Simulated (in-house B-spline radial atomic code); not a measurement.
# Lr⁴⁺: excited configurations

Wanted: excitation energies of Lr⁴⁺ as differences of total energies (ΔSCF).

The numbers are computed with in-house B-spline radial atomic code version 1 (Dirac-Hartree-Fock, average of configuration, Fermi nucleus, basis-set limit), except any that are marked as measured or tabulated.

## Step 1: The system

* element: lawrencium (Z = 103)
* charge: +4
* electrons: 99
* configuration: [Rn] 5f13
* Hamiltonian: Dirac-Coulomb
* nucleus: Fermi, rms radius 5.947 fm

Outer shells as boxes (Hund's rule):

[Rn] 5f13
```
[Rn] core
5f [↑↓][↑↓][↑↓][↑↓][↑↓][↑↓][↑ ]
```

The boxes draw the filling by Hund's rule, which heavy ions in jj coupling don't follow; these runs average over all states of the configuration.

Settings of the run:

```ini
Z = 103
electrons = 99.0
configuration = [Rn] 5f13
hamiltonian = dirac
method = hf
spin_polarised = False
nucleus = fermi
rms_radius = 5.946506266393366
mass_number = 266
atomic_mass = 266.119874
speed_of_light = 137.035999084
```

The reference is known from an earlier run: -37703.968463 hartree in all. Up to eight levels, counted from the top:

```
orbital  occupation  energy (eV)  <r> (bohr)
  5p3/2           4      -372.54      0.6339
  5d3/2           4      -237.32      0.6894
  5d5/2           6      -219.24      0.7165
  6s1/2           2      -126.08       1.174
  6p1/2           2      -94.808       1.274
  6p3/2           4      -72.768       1.507
  5f5/2     5.57143      -66.081      0.9298
  5f7/2     7.42857      -63.134      0.9561
```

## Step 2: Configuration [Xe] 4f14 5d10 5f13 6s2 6p5 7s1

The settings differ from step 1 so:

```diff
@@ -2,3 +2,3 @@
 electrons = 99.0
-configuration = [Rn] 5f13
+configuration = [Xe] 4f14 5d10 5f13 6s2 6p5 7s1
 hamiltonian = dirac
```

From the run's result record (rounded, not every field):

```text
status: converged
iterations: 10
energy [hartree]: {"total": -37702.538718, "kinetic": 49578.268991, "nuclear": -100354.744615, "coulomb": 13646.1807923, "exact_exchange": -572.243886458}
breit [hartree]: {"gaunt": 63.97547, "retardation": -6.62965, "frequency_dependence": -1.734792}
qed [hartree]: {"self_energy": 56.57106, "uehling": -17.09046, "wichmann_kroll": 1.019058}
recoil [hartree]: 0.04116287
total_with_corrections [hartree]: -37606.3868683
orbitals [hartree, bohr; first row names the columns]:
  - ["name", "occ", "eps", "<r>"]
  - ["1s1/2", 2.0, -5668.1196, 0.011431]
  - ["2s1/2", 2.0, -1116.6315, 0.047028]
  - ["2p1/2", 2.0, -1080.6625, 0.037389]
  - ["2p3/2", 4.0, -829.43872, 0.049203]
  - ["3s1/2", 2.0, -296.56975, 0.12326]
  - ["3p1/2", 2.0, -279.99068, 0.115]
  - ["3p3/2", 4.0, -219.92679, 0.13602]
  - ["3d3/2", 4.0, -194.48089, 0.11666]
  - ["3d5/2", 6.0, -183.29644, 0.12264]
  - ["4s1/2", 2.0, -83.542341, 0.26548]
  - ["4p1/2", 2.0, -75.733475, 0.26219]
  - ["4p3/2", 4.0, -59.033879, 0.30075]
  - ["4d3/2", 4.0, -46.833784, 0.29391]
  - ["4d5/2", 6.0, -43.908358, 0.30493]
  - ["5s1/2", 2.0, -21.644281, 0.53973]
  - ["5p1/2", 2.0, -18.287337, 0.55514]
  - ["5p3/2", 4.0, -13.896558, 0.63471]
  - ["4f5/2", 6.0, -27.847009, 0.28675]
  - ["4f7/2", 8.0, -27.030052, 0.29197]
  - ["5d3/2", 4.0, -8.9289989, 0.68879]
  - ["5d5/2", 6.0, -8.2665228, 0.71592]
  - ["5f5/2", 5.5714, -2.6281052, 0.92096]
  - ["5f7/2", 7.4286, -2.5207774, 0.94535]
  - ["6s1/2", 2.0, -4.7809946, 1.1639]
  - ["6p1/2", 1.6667, -3.6505694, 1.2629]
  - ["6p3/2", 3.3333, -2.8298458, 1.4885]
  - ["7s1/2", 1.0, -1.482691, 2.6479]
sum_r [bohr^k]: {"-1": 974.7067, "1": 47.90664, "2": 47.7261}
energy_minus_base [hartree]: 1.42974505
energy_minus_base_with_corrections [hartree]: 1.42577143
```

It took 2.1 s on 1 thread, shared host.

energy_minus_base is the energy less that of the reference run.

Radial density 4πr²n(r) and radial functions P(r) = rR(r):

```
r (bohr)      4πr²n    5f7/2    6p3/2    7s1/2
 0.00153      68.92   0.0000   0.0043   0.0519
 0.00242      105.6   0.0000   0.0095   0.0615
 0.00382      145.2   0.0000   0.0205   0.0661
 0.00605      170.7   0.0000   0.0427   0.0583
 0.00956      164.7   0.0002   0.0820   0.0285
  0.0151      147.8   0.0011   0.1390  -0.0271
  0.0239      175.5   0.0056   0.1876  -0.0859
  0.0378      203.9   0.0246   0.1483  -0.0794
  0.0598      168.0   0.0915  -0.0571   0.0440
  0.0946      202.7   0.2651  -0.2575   0.1326
   0.150      147.7   0.5269  -0.0047  -0.0620
   0.237      155.0   0.5388   0.3598  -0.1558
   0.374      79.13  -0.1123  -0.1748   0.2099
   0.592      56.60  -0.9706  -0.4515   0.0400
   0.936      30.62  -1.0449   0.5512  -0.3983
    1.48      9.670  -0.5403   0.9514   0.1396
    2.34      1.478  -0.1411   0.4022   0.7442
    3.70     0.1902  -0.0136   0.0467   0.4247
    5.86   0.002364  -0.0002   0.0009   0.0486
    9.27  3.374e-07   0.0000   0.0000   0.0006
```

Clear maxima of the radial density (full grid of the record): 0.0076, 0.038, 0.095, 0.24 bohr.

X-ray form factor of the spherical density:

```
sinθ/λ (1/Å)  f (electrons)
           0         99.000
         0.1         95.719
         0.2         87.946
         0.3         78.854
         0.4         70.198
         0.6         56.514
         0.8         47.201
           1         40.553
         1.4         31.209
         1.8         24.297
         2.5         16.597
           4         10.718
           6          6.226
```

## Step 3: [Xe] 4f13 5d10 5f13 6s2 6p6 6d1

The settings differ from step 2 so:

```diff
@@ -2,3 +2,3 @@
 electrons = 99.0
-configuration = [Xe] 4f14 5d10 5f13 6s2 6p5 7s1
+configuration = [Xe] 4f13 5d10 5f13 6s2 6p6 6d1
 hamiltonian = dirac
```

From the record:

```text
status: converged
iterations: 15
energy [hartree]: {"total": -37679.1182531, "kinetic": 49559.977461, "nuclear": -100243.383626, "coulomb": 13573.325861, "exact_exchange": -569.037949564}
breit [hartree]: {"gaunt": 63.98415, "retardation": -6.632954, "frequency_dependence": -1.736627}
qed [hartree]: {"self_energy": 56.58074, "uehling": -17.09212, "wichmann_kroll": 1.019166}
recoil [hartree]: 0.04117724
total_with_corrections [hartree]: -37582.954723
orbitals [hartree, bohr; first row names the columns]:
  - ["name", "occ", "eps", "<r>"]
  - ["1s1/2", 2.0, -5669.2316, 0.011431]
  - ["2s1/2", 2.0, -1117.8383, 0.04703]
  - ["2p1/2", 2.0, -1081.8483, 0.037391]
  - ["2p3/2", 4.0, -830.65357, 0.049206]
  - ["3s1/2", 2.0, -297.86352, 0.12325]
  - ["3p1/2", 2.0, -281.27964, 0.11499]
  - ["3p3/2", 4.0, -221.20506, 0.13598]
  - ["3d3/2", 4.0, -195.75441, 0.11663]
  - ["3d5/2", 6.0, -184.57102, 0.1226]
  - ["4s1/2", 2.0, -84.540401, 0.2649]
  - ["4p1/2", 2.0, -76.730464, 0.26152]
  - ["4p3/2", 4.0, -59.917751, 0.29975]
  - ["4d3/2", 4.0, -47.711038, 0.29266]
  - ["4d5/2", 6.0, -44.757212, 0.30354]
  - ["5s1/2", 2.0, -22.047596, 0.53586]
  - ["5p1/2", 2.0, -18.675586, 0.55007]
  - ["5p3/2", 4.0, -14.184833, 0.62787]
  - ["4f5/2", 5.5714, -27.794038, 0.28087]
  - ["4f7/2", 7.4286, -27.002567, 0.2865]
  - ["5d3/2", 4.0, -9.1722725, 0.67973]
  - ["5d5/2", 6.0, -8.4860402, 0.70602]
  - ["5f5/2", 5.5714, -3.7887622, 0.89481]
  - ["5f7/2", 7.4286, -3.6336386, 0.91715]
  - ["6s1/2", 2.0, -4.8450197, 1.1561]
  - ["6p1/2", 2.0, -3.672426, 1.2505]
  - ["6p3/2", 4.0, -2.822149, 1.4737]
  - ["6d3/2", 0.4, -1.5992711, 1.9433]
  - ["6d5/2", 0.6, -1.5507736, 2.0246]
sum_r [bohr^k]: {"-1": 973.6255, "1": 47.68471, "2": 45.1669}
energy_minus_base [hartree]: 24.8502099
energy_minus_base_with_corrections [hartree]: 24.8579167
```

Wall time 2.5 s (1 thread, shared host).

## Step 4: [Rn] 5f12 10f1

The settings differ from step 3 so:

```diff
@@ -2,3 +2,3 @@
 electrons = 99.0
-configuration = [Xe] 4f13 5d10 5f13 6s2 6p6 6d1
+configuration = [Rn] 5f12 10f1
 hamiltonian = dirac
```

From the record:

```text
status: converged
iterations: 10
energy [hartree]: {"total": -37701.9178246, "kinetic": 49578.8709783, "nuclear": -100308.596585, "coulomb": 13599.685417, "exact_exchange": -571.877634757}
breit [hartree]: {"gaunt": 63.98775, "retardation": -6.631474, "frequency_dependence": -1.735591}
qed [hartree]: {"self_energy": 56.57168, "uehling": -17.09017, "wichmann_kroll": 1.01905}
recoil [hartree]: 0.04116581
total_with_corrections [hartree]: -37605.7554133
orbitals [hartree, bohr; first row names the columns]:
  - ["name", "occ", "eps", "<r>"]
  - ["1s1/2", 2.0, -5668.5709, 0.011431]
  - ["2s1/2", 2.0, -1117.1088, 0.047029]
  - ["2p1/2", 2.0, -1081.1358, 0.037389]
  - ["2p3/2", 4.0, -829.91884, 0.049203]
  - ["3s1/2", 2.0, -297.07022, 0.12326]
  - ["3p1/2", 2.0, -280.49105, 0.115]
  - ["3p3/2", 4.0, -220.42859, 0.13602]
  - ["3d3/2", 4.0, -194.97883, 0.11667]
  - ["3d5/2", 6.0, -183.79558, 0.12264]
  - ["4s1/2", 2.0, -84.041477, 0.26548]
  - ["4p1/2", 2.0, -76.234206, 0.26216]
  - ["4p3/2", 4.0, -59.532697, 0.30073]
  - ["4d3/2", 4.0, -47.330513, 0.2939]
  - ["4d5/2", 6.0, -44.404831, 0.30491]
  - ["5s1/2", 2.0, -22.132806, 0.53928]
  - ["5p1/2", 2.0, -18.773582, 0.55409]
  - ["5p3/2", 4.0, -14.370076, 0.63282]
  - ["4f5/2", 6.0, -28.341932, 0.28673]
  - ["4f7/2", 8.0, -27.525086, 0.29195]
  - ["5d3/2", 4.0, -9.3808002, 0.68707]
  - ["5d5/2", 6.0, -8.7136064, 0.7137]
  - ["6s1/2", 2.0, -5.2197255, 1.1581]
  - ["6p1/2", 2.0, -4.0418371, 1.2495]
  - ["6p3/2", 4.0, -3.1855214, 1.4632]
  - ["5f5/2", 5.1429, -3.0664237, 0.90755]
  - ["5f7/2", 6.8571, -2.9556531, 0.93026]
  - ["10f5/2", 0.42857, -0.19195985, 18.369]
  - ["10f7/2", 0.57143, -0.19154166, 18.415]
sum_r [bohr^k]: {"-1": 974.2586, "1": 63.78931, "2": 420.5225}
energy_minus_base [hartree]: 2.05063844
energy_minus_base_with_corrections [hartree]: 2.05722646
```

It took 2.2 s on 1 thread, shared host.

## Step 5: Configuration [Xe] 4f14 5d9 5f13 6s2 6p6 9f1

The settings differ from step 4 so:

```diff
@@ -2,3 +2,3 @@
 electrons = 99.0
-configuration = [Rn] 5f12 10f1
+configuration = [Xe] 4f14 5d9 5f13 6s2 6p6 9f1
 hamiltonian = dirac
```

From the record:

```text
status: converged
iterations: 10
energy [hartree]: {"total": -37696.1049514, "kinetic": 49572.7963589, "nuclear": -100287.321347, "coulomb": 13589.3549074, "exact_exchange": -570.934870341}
breit [hartree]: {"gaunt": 63.97158, "retardation": -6.628848, "frequency_dependence": -1.735579}
qed [hartree]: {"self_energy": 56.57251, "uehling": -17.09063, "wichmann_kroll": 1.019077}
recoil [hartree]: 0.04117779
total_with_corrections [hartree]: -37599.9556689
orbitals [hartree, bohr; first row names the columns]:
  - ["name", "occ", "eps", "<r>"]
  - ["1s1/2", 2.0, -5668.7834, 0.011431]
  - ["2s1/2", 2.0, -1117.3045, 0.047028]
  - ["2p1/2", 2.0, -1081.3373, 0.037389]
  - ["2p3/2", 4.0, -830.11133, 0.049202]
  - ["3s1/2", 2.0, -297.2119, 0.12326]
  - ["3p1/2", 2.0, -280.63716, 0.11499]
  - ["3p3/2", 4.0, -220.56746, 0.13601]
  - ["3d3/2", 4.0, -195.1247, 0.11666]
  - ["3d5/2", 6.0, -183.9387, 0.12264]
  - ["4s1/2", 2.0, -84.162089, 0.26547]
  - ["4p1/2", 2.0, -76.353723, 0.26216]
  - ["4p3/2", 4.0, -59.651562, 0.30069]
  - ["4d3/2", 4.0, -47.444524, 0.29414]
  - ["4d5/2", 6.0, -44.518254, 0.30519]
  - ["5s1/2", 2.0, -22.194084, 0.53862]
  - ["5p1/2", 2.0, -18.819147, 0.55328]
  - ["5p3/2", 4.0, -14.398876, 0.63185]
  - ["4f5/2", 6.0, -28.464446, 0.28661]
  - ["4f7/2", 8.0, -27.647267, 0.29183]
  - ["5d3/2", 3.6, -9.4571631, 0.68527]
  - ["5d5/2", 5.4, -8.7880111, 0.71158]
  - ["5f5/2", 5.5714, -3.0791673, 0.90225]
  - ["5f7/2", 7.4286, -2.9654554, 0.92467]
  - ["6s1/2", 2.0, -5.2239355, 1.1549]
  - ["6p1/2", 2.0, -4.0417551, 1.2455]
  - ["6p3/2", 4.0, -3.1777264, 1.4584]
  - ["9f5/2", 0.42857, -0.25059828, 13.801]
  - ["9f7/2", 0.57143, -0.25000715, 13.84]
sum_r [bohr^k]: {"-1": 974.0521, "1": 59.3055, "2": 255.5951}
energy_minus_base [hartree]: 7.86351161
energy_minus_base_with_corrections [hartree]: 7.85697089
```

It took 2.3 s on 1 thread, shared host.

## Step 6: Configuration [Rn] 5f12 8g1

The settings differ from step 5 so:

```diff
@@ -2,3 +2,3 @@
 electrons = 99.0
-configuration = [Xe] 4f14 5d9 5f13 6s2 6p6 9f1
+configuration = [Rn] 5f12 8g1
 hamiltonian = dirac
```

From the record:

```text
status: converged
iterations: 10
energy [hartree]: {"total": -37701.9230404, "kinetic": 49578.881264, "nuclear": -100309.115001, "coulomb": 13600.1862298, "exact_exchange": -571.875533296}
breit [hartree]: {"gaunt": 63.98778, "retardation": -6.631477, "frequency_dependence": -1.735592}
qed [hartree]: {"self_energy": 56.57169, "uehling": -17.09017, "wichmann_kroll": 1.01905}
recoil [hartree]: 0.04116581
total_with_corrections [hartree]: -37605.7605988
orbitals [hartree, bohr; first row names the columns]:
  - ["name", "occ", "eps", "<r>"]
  - ["1s1/2", 2.0, -5668.5659, 0.011431]
  - ["2s1/2", 2.0, -1117.1039, 0.047029]
  - ["2p1/2", 2.0, -1081.1309, 0.037389]
  - ["2p3/2", 4.0, -829.91394, 0.049203]
  - ["3s1/2", 2.0, -297.06537, 0.12326]
  - ["3p1/2", 2.0, -280.4862, 0.115]
  - ["3p3/2", 4.0, -220.42374, 0.13602]
  - ["3d3/2", 4.0, -194.97397, 0.11667]
  - ["3d5/2", 6.0, -183.79073, 0.12264]
  - ["4s1/2", 2.0, -84.036548, 0.26548]
  - ["4p1/2", 2.0, -76.229276, 0.26216]
  - ["4p3/2", 4.0, -59.527741, 0.30072]
  - ["4d3/2", 4.0, -47.325555, 0.2939]
  - ["4d5/2", 6.0, -44.399866, 0.30491]
  - ["5s1/2", 2.0, -22.127677, 0.53928]
  - ["5p1/2", 2.0, -18.768426, 0.55408]
  - ["5p3/2", 4.0, -14.364843, 0.63282]
  - ["4f5/2", 6.0, -28.336973, 0.28673]
  - ["4f7/2", 8.0, -27.520122, 0.29195]
  - ["5d3/2", 4.0, -9.3754927, 0.68706]
  - ["5d5/2", 6.0, -8.7082741, 0.71369]
  - ["6s1/2", 2.0, -5.2140826, 1.1581]
  - ["6p1/2", 2.0, -4.0360724, 1.2494]
  - ["6p3/2", 4.0, -3.1795403, 1.463]
  - ["5f5/2", 5.1429, -3.0609211, 0.90751]
  - ["5f7/2", 6.8571, -2.9501318, 0.93022]
  - ["8g7/2", 0.44444, -0.1968755, 16.992]
  - ["8g9/2", 0.55556, -0.19698042, 16.979]
sum_r [bohr^k]: {"-1": 974.2637, "1": 62.37672, "2": 367.0152}
energy_minus_base [hartree]: 2.04542261
energy_minus_base_with_corrections [hartree]: 2.0520409
```

Run time: 2.5 s. Hardware: 1 thread, shared host.

## Step 7: [Rn] 5f12 7f1

The settings differ from step 6 so:

```diff
@@ -2,3 +2,3 @@
 electrons = 99.0
-configuration = [Rn] 5f12 8g1
+configuration = [Rn] 5f12 7f1
 hamiltonian = dirac
```

From the record:

```text
status: converged
iterations: 10
energy [hartree]: {"total": -37702.2143093, "kinetic": 49579.1517713, "nuclear": -100320.40126, "coulomb": 13610.9194779, "exact_exchange": -571.88429836}
breit [hartree]: {"gaunt": 63.98766, "retardation": -6.63146, "frequency_dependence": -1.735583}
qed [hartree]: {"self_energy": 56.57164, "uehling": -17.09016, "wichmann_kroll": 1.01905}
recoil [hartree]: 0.04116638
total_with_corrections [hartree]: -37606.0520065
orbitals [hartree, bohr; first row names the columns]:
  - ["name", "occ", "eps", "<r>"]
  - ["1s1/2", 2.0, -5668.4562, 0.011431]
  - ["2s1/2", 2.0, -1116.9938, 0.047029]
  - ["2p1/2", 2.0, -1081.0209, 0.037389]
  - ["2p3/2", 4.0, -829.80382, 0.049203]
  - ["3s1/2", 2.0, -296.955, 0.12326]
  - ["3p1/2", 2.0, -280.37585, 0.115]
  - ["3p3/2", 4.0, -220.31339, 0.13602]
  - ["3d3/2", 4.0, -194.86365, 0.11667]
  - ["3d5/2", 6.0, -183.6804, 0.12264]
  - ["4s1/2", 2.0, -83.926408, 0.26548]
  - ["4p1/2", 2.0, -76.119147, 0.26216]
  - ["4p3/2", 4.0, -59.417682, 0.30073]
  - ["4d3/2", 4.0, -47.215516, 0.2939]
  - ["4d5/2", 6.0, -44.289844, 0.30491]
  - ["5s1/2", 2.0, -22.018127, 0.53929]
  - ["5p1/2", 2.0, -18.658984, 0.55409]
  - ["5p3/2", 4.0, -14.255638, 0.63284]
  - ["4f5/2", 6.0, -28.226944, 0.28673]
  - ["4f7/2", 8.0, -27.410106, 0.29195]
  - ["5d3/2", 4.0, -9.2665651, 0.68709]
  - ["5d5/2", 6.0, -8.599424, 0.71372]
  - ["6s1/2", 2.0, -5.106185, 1.1584]
  - ["6p1/2", 2.0, -3.9287555, 1.25]
  - ["6p3/2", 4.0, -3.0732782, 1.4643]
  - ["5f5/2", 5.1429, -2.9527255, 0.90773]
  - ["5f7/2", 6.8571, -2.8420086, 0.93047]
  - ["7f5/2", 0.42857, -0.48907299, 6.5105]
  - ["7f7/2", 0.57143, -0.48764225, 6.5378]
sum_r [bohr^k]: {"-1": 974.3732, "1": 51.92839, "2": 88.34433}
energy_minus_base [hartree]: 1.7541538
energy_minus_base_with_corrections [hartree]: 1.76063326
```

Wall time 2 s (1 thread, shared host).

## Step 8: Energies above the reference

| net move | configuration | energy above the reference (eV) | with Breit, QED, recoil (eV) | largest <r> (bohr) |
| --- | --- | --- | --- | --- |
| 6p → 7s | [Xe] 4f14 5d10 5f13 6s2 6p5 7s1 | 38.905 | 38.797 | 2.65 |
| 5f → 7f | [Rn] 5f12 7f1 | 47.733 | 47.909 | 6.54 |
| 5f → 8g | [Rn] 5f12 8g1 | 55.659 | 55.839 | 17.0 |
| 5f → 10f | [Rn] 5f12 10f1 | 55.801 | 55.980 | 18.4 |
| 5d → 9f | [Xe] 4f14 5d9 5f13 6s2 6p6 9f1 | 213.98 | 213.80 | 13.8 |
| 4f → 6d | [Xe] 4f13 5d10 5f13 6s2 6p6 6d1 | 676.21 | 676.42 | 2.02 |

Quantum defects of the promoted electron, δ = n − ζ/√(−2ε) with ζ = 5 and ε its orbital energy in hartree:

| promotion | δ |
| --- | --- |
| 6p → 7s | 4.096 |
| 5f → 7f | 1.940 |
| 5f → 8g | 0.033 |
| 5f → 10f | 1.925 |
| 5d → 9f | 1.933 |

**Reading.** At the bottom stands 6p → 7s (38.905 eV), at the top 4f → 6d (676.21 eV). 2 of them lie more than 2 % above the ionisation threshold that Koopmans' theorem gives (63.134 eV), where such states can decay by emitting an electron. Of those tabulated, the defect is largest for 7s (4.10) and least for 8g (0.03): low angular momentum penetrates the core, high angular momentum stays outside it. Two partly filled shells share a symmetry and can mix in the average, which may lower the energy, for: 5f → 7f; 5f → 10f; 5d → 9f; 4f → 6d. These are averages over configurations, without correlation, not spectroscopic levels.
